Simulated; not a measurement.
**CdTe: response to strain**

Aim: deform CdTe (xy engineering shear strain of +4 %) and compute stress, forces and field gradients with LAPW, PAW and all-electron datasets made for the crystal.

Computed with an electronic-structure code (DFT PBE, scalar-relativistic, unless a step's input says otherwise).

2 further runs of the same task are left out: 1 that didn't finish, 1 set aside as unsound or not needed.

## 1. The system as given

The structure is cubic, space group Fm-3m (No. 225). The conventional cell has a = 6.124 Å, b = 6.124 Å, c = 6.124 Å, α = 90.00°, β = 90.00°, γ = 90.00°. Cd (site symmetry m-3m) is surrounded by 6 Te at 3.06 Å. Te (site symmetry m-3m) has 6 Cd at 3.06 Å as nearest neighbours.

Coordinates:

```
CELL_PARAMETERS angstrom
0.00000 3.06197 3.06197
3.06197 0.00000 3.06197
3.06197 3.06197 0.00000
ATOMIC_POSITIONS crystal
Cd 0.00000 0.00000 0.00000
Te 0.50000 0.50000 0.50000
```

Atoms are numbered in the order of the input: Cd1, Te2.

## 2. After the deformation

Space group Fm-3m before, Immm after.

## 3. Full-potential LAPW

File input.yaml:

```yaml
crystal:
  lattice:
    - [0.061239493, 3.0619746477, 3.0619746477]
    - [3.0619746477, 0.061239493, 3.0619746477]
    - [3.1232141407, 3.1232141407, 0.0]
  atoms:
    - { symbol: Cd, position: [0.0, 0.0, 0.0] }
    - { symbol: Te, position: [0.5, 0.5, 0.5] }
kpoints:
  mp_grid: { grid: [12, 12, 12] }
scf:
  occupations: { method: fermi_dirac, width: 0.05 }
hamiltonian:
  xc: pbe
  pseudopotentials: { kind: all_electron, lapw: { basis_error: 0.0005 } }
output:
  forces: true
  stress: true
  eigenvalues: true
```

Log, cut to the lines that bear on the results:

```text
LAPW: plane waves up to 7.584 Å⁻¹, error target 5.0e-4 eV per atom; small_component_spin mean_spin; Cd in spheres of 1.550 Å, 20 of its electrons in bands, Dirac shells []; Te in spheres of 1.512 Å, 24 of its electrons in bands, Dirac shells []
[...]
Pseudopotentials: kind: all_electron
Pseudopotential: Cd, LAPW, valence charge 20, Koelling and Harmon's equation, gaussian nucleus
Pseudopotential: Te, LAPW, valence charge 24, Koelling and Harmon's equation, gaussian nucleus
Functional definition: PBE
[...]
Crystal: 2 atoms, lattice volume = 57.393 Å³
Basis set: ecut = 219.1133497924813 eV, 419 PW (Γ), exchange–correlation at level 2
Bands: 27, of which v1, the nominal top of the filled ones, is band 22 counted from 1 (21 counted from 0)
Symmetry: 8 space group operations
Space group: Immm (ITA 71), of the structure as read, at distance tolerance 3.9e-5 Å
k-points: 280 of 1728
[...]
SCF iter   1: F=—  HF=-337120.637830 eV  |F-HF|=—  |Δ(HF+E_count)|=         —  Δρ=2.07e-2  dr2=5.71e-1  ethr=1.30e-3  ⟨swp⟩=2.0  Hψ=48288  notcnv=0
[...]
the basis was enlarged: its passes take 37.6 KiB over the memory plan, 1 of 1 planned eigensolver slots
[...]
SCF iter  10: F=-337120.376923 eV  HF=-337120.376923 eV  |F-HF|=2.51e-8  |Δ(HF+E_count)|=   1.49e-7  Δρ=5.38e-6  dr2=2.43e-8  ethr=4.80e-10  ⟨swp⟩=3.0  Hψ=22724  notcnv=0
[...]
SCF converged after 10 iterations
Free energy (F): -337120.376923 eV
[...]
E sigma→0 (E₀):  -337120.372983 eV
Entropy (-TS):   -0.007879 eV (-3.940 meV/atom)
Fermi energy:    11.513222 eV
[...]
--- Forces (eV/Å), atoms counted from 1 ---
  atom   1  Cd     0.00000000     0.00000000    -0.00000000
  atom   2  Te     0.00000000     0.00000000     0.00000000
[...]
--- Stress (GPa, compression-positive) ---
        0.034619      -0.600327       0.000000
       -0.600327       0.034619      -0.000000
        0.000000      -0.000000       0.005809
  P = ⅓ Tr σ = 0.0250 GPa (0.250 kbar)
--- Band table (eV; the first three rows and the last of 280) ---
  k-point 0: bands = ["-147.2774", "-97.3163", "-97.3149", "-97.3142", "-90.7780", "-51.8425", "-51.8390", "-51.8370", "-24.6481", "-24.6469", "-24.6434", "-24.6434", "-24.6417", "0.0007", "3.2636", "3.2657", "3.2983", "3.3041", "3.3096", "10.9176", "11.0740", "11.2492", "11.8178", [...]
[...]
```

Wall time 2.4 min (1 thread, shared host).

Read from it: pressure 0.03 GPa; no gap.

## 4. Frozen-core PAW

Edit input.yaml of step 3 so:

```diff
@@ -14,3 +14,3 @@
   xc: pbe
-  pseudopotentials: { kind: all_electron, lapw: { basis_error: 0.0005 } }
+  pseudopotentials: { kind: paw }
 output:
@@ -19 +19,2 @@
   eigenvalues: true
+  efg: { contact_densities: true }
```

Log, cut to the lines that bear on the results:

```text
Cd, Te: output.efg is read without spin–orbit coupling, which moves field gradients at and beside such atoms by some per cent and up to a factor of two; PAW files take it under magnetization.noncollinear and magnetization.spin_orbit
[...]
Pseudopotentials: kind: paw
Pseudopotential: Cd, paw, valence charge 20, recommended cutoff 420 eV (normal)
Pseudopotential: Te, paw, valence charge 16, recommended cutoff 420 eV (normal)
[... 1 set-up line as earlier in the session ...]
[...]
Crystal: 2 atoms, lattice volume = 57.393 Å³
Basis set: ecut = 420 eV, 1123 PW (Γ), exchange–correlation on 60×60×60 points (8 copies of the dense FFT grid, shifted against one another)
Bands: 22, of which v1, the nominal top of the filled ones, is band 18 counted from 1 (17 counted from 0)
[... 2 set-up lines as earlier in the session ...]
k-points: 280 of 1728
[...]
Free energy (F): -15234.979449 eV
[...]
E sigma→0 (E₀):  -15234.975509 eV
Entropy (-TS):   -0.007879 eV (-3.939 meV/atom)
Fermi energy:    9.897184 eV
[...]
--- Forces (eV/Å), atoms counted from 1 ---
  atom   1  Cd     0.00000000     0.00000000     0.00000000
  atom   2  Te     0.00000000     0.00000000     0.00000000
[...]
--- Stress (GPa, compression-positive) ---
        0.025247      -0.600714      -0.000000
       -0.600714       0.025247      -0.000000
       -0.000000      -0.000000      -0.003832
  P = ⅓ Tr σ = 0.0156 GPa (0.156 kbar)
--- PAW observables at the nuclei: V_zz in 10²¹ V/m², potentials from the cell's mean, atoms counted from 1 ---
  atom   1  Cd V_zz =    +0.619571   η = 0.7954   by run symmetry: allowed
            electrostatic potential = -7706.829929 V   contact ρ = 1035918.022037 e/Å³
  atom   2  Te V_zz =    +0.879137   η = 0.0755   by run symmetry: allowed
            electrostatic potential = -8648.986702 V   contact ρ = 1468737.090992 e/Å³
--- Band table (eV; the first three rows and the last of 280) ---
[... band rows left out ...]
[...]
```

Run time: 26 s. Hardware: 1 thread, shared host.

This run gives: pressure 0.02 GPa; no gap; Vzz Cd1 0.62 (η = 0.80), Te2 0.88 (η = 0.08) (10²¹ V/m²).

## 5. Datasets made for this crystal

Edit input.yaml of step 4 so:

```diff
@@ -14,3 +14,3 @@
   xc: pbe
-  pseudopotentials: { kind: paw }
+  pseudopotentials: { kind: all_electron, datasets: crystal }
 output:
```

Log, cut to the lines that bear on the results:

```text
[...]
Cd, Te: output.efg is read without spin–orbit coupling, which moves field gradients at and beside such atoms by some per cent and up to a factor of two; PAW files take it under magnetization.noncollinear and magnetization.spin_orbit
[...]
[... 1 set-up line as earlier in the session ...]
Pseudopotential: Cd, paw, valence charge 12, recommended cutoff 240 eV (normal), Koelling and Harmon's equation, gaussian nucleus
Pseudopotential: Te, paw, valence charge 16, recommended cutoff 240 eV (normal), Koelling and Harmon's equation, gaussian nucleus
[... 1 set-up line as earlier in the session ...]
[...]
Crystal: 2 atoms, lattice volume = 57.393 Å³
Basis set: ecut = 240 eV, 511 PW (Γ), exchange–correlation on 48×48×48 points (8 copies of the dense FFT grid, shifted against one another)
Bands: 13, of which v1, the nominal top of the filled ones, is band 9 counted from 1 (8 counted from 0)
[... 1 set-up line as earlier in the session ...]
[...]
  atom   1  Cd     0.00000000     0.00000000     0.00000000
  atom   2  Te     0.00000000     0.00000000     0.00000000
[...]
--- Stress (GPa, compression-positive) ---
        0.034476      -0.600219       0.000000
       -0.600219       0.034476      -0.000000
        0.000000      -0.000000       0.005637
  P = ⅓ Tr σ = 0.0249 GPa (0.249 kbar)
  It holds what live shells' own plane waves past their cutoff add
--- PAW observables at the nuclei: V_zz in 10²¹ V/m², potentials from the cell's mean, atoms counted from 1 ---
  atom   1  Cd V_zz =    +0.618282   η = 0.8067   by run symmetry: allowed
            electrostatic potential = -7706.762609 V   contact ρ = 1035898.492243 e/Å³
  atom   2  Te V_zz =    +0.835590   η = 0.0191   by run symmetry: allowed
            electrostatic potential = -8648.973811 V   contact ρ = 1468578.313948 e/Å³
--- Band table (eV; the first three rows and the last of 280) ---
  k-point 0: bands = ["0.0007", "3.2637", "3.2658", "3.2984", "3.3042", "3.3098", "10.9176", "11.0740", "11.2493", "11.8178", "18.4396"]
[...]
```

It took 36 s on 1 thread, shared host.

Result: pressure 0.02 GPa; no gap; Vzz Cd1 0.62 (η = 0.81), Te2 0.84 (η = 0.02) (10²¹ V/m²).

## 6. Stress and forces compared

Stress (GPa, compression positive):

| method | xx | yy | zz | yz | xz | xy |
| --- | --- | --- | --- | --- | --- | --- |
| LAPW | 0.03 | 0.03 | 0.01 | 0.00 | 0.00 | -0.60 |
| PAW | 0.03 | 0.03 | 0.00 | 0.00 | 0.00 | -0.60 |
| crystal datasets | 0.03 | 0.03 | 0.01 | 0.00 | 0.00 | -0.60 |

| method | pressure (GPa) | Vzz Cd1 (10²¹ V/m²) | Vzz Te2 (10²¹ V/m²) | SCF cycles, all passes | time |
| --- | --- | --- | --- | --- | --- |
| LAPW | 0.03 | – | – | 10 | 2.4 min |
| PAW | 0.02 | 0.62 | 0.88 | 6 | 26 s |
| crystal datasets | 0.02 | 0.62 | 0.84 | 9 | 36 s |

## 7. Summary of results

| quantity | value |
| --- | --- |
| pressure | LAPW 0.03, PAW 0.02, crystal datasets 0.02 GPa |
| largest shear or deviatoric stress (LAPW) | 0.60 GPa |

In words: The largest part of the stress beyond the pressure is 0.60 GPa in size, in the xy component; the atoms are carried along and not relaxed. No run of the undeformed cell stands beside it, so the pressure holds what the given cell had before the change. PAW: stress within 0.01 GPa of LAPW. Crystal datasets: stress within 0.01 GPa of LAPW. Spin-orbit coupling is left out, though the cell holds Te; in elements this heavy it can shift bands and gaps by tenths of an eV.
